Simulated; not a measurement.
**SiGe− (quartet): from a generated start to a stationary point**

The runs use an electronic-structure code, Gaussian basis; UKS PBE0/def2-TZVPD.

## 1. The system as given

2 atoms, charge -1, spin multiplicity 4.

Atoms are counted from 1 here; the program's logs count them from 0.

Bond lengths: Si1–Ge2 2.148 Å.

As a file:

```
Si    0.0000    0.0000    0.0000
Ge    0.0000    0.0000    2.1483
```

The start is set by covalent radii. Sticks and bond lists go by distance. No spin-orbit coupling is included. 

## 2. Relaxation

File in.yaml:

```yaml
crystal:
  periodic: [false, false, false]
  atoms:
    - {symbol: Si, position_ang: [0.000000, 0.000000, 0.000000]}
    - {symbol: Ge, position_ang: [0.000000, 0.000000, 2.148300]}
basis:
  gaussian: {orbitals: def2-TZVPD}
total_charge: -1
magnetization: {spin_polarized: true, initial_magnetization: 3}
hamiltonian: {xc: pbe0}
relax: {f_tol: 0.004, max_steps: 80}
```

Command:

```bash
$ dft run in.yaml --threads 1 --pin off --events-out ev --progress --plain --max-ram 2176MiB
```

What time and memory should one allow on 1 thread of Intel Xeon 6975P-C, shared host?

About 55 s, with a peak of 0.32 GiB.
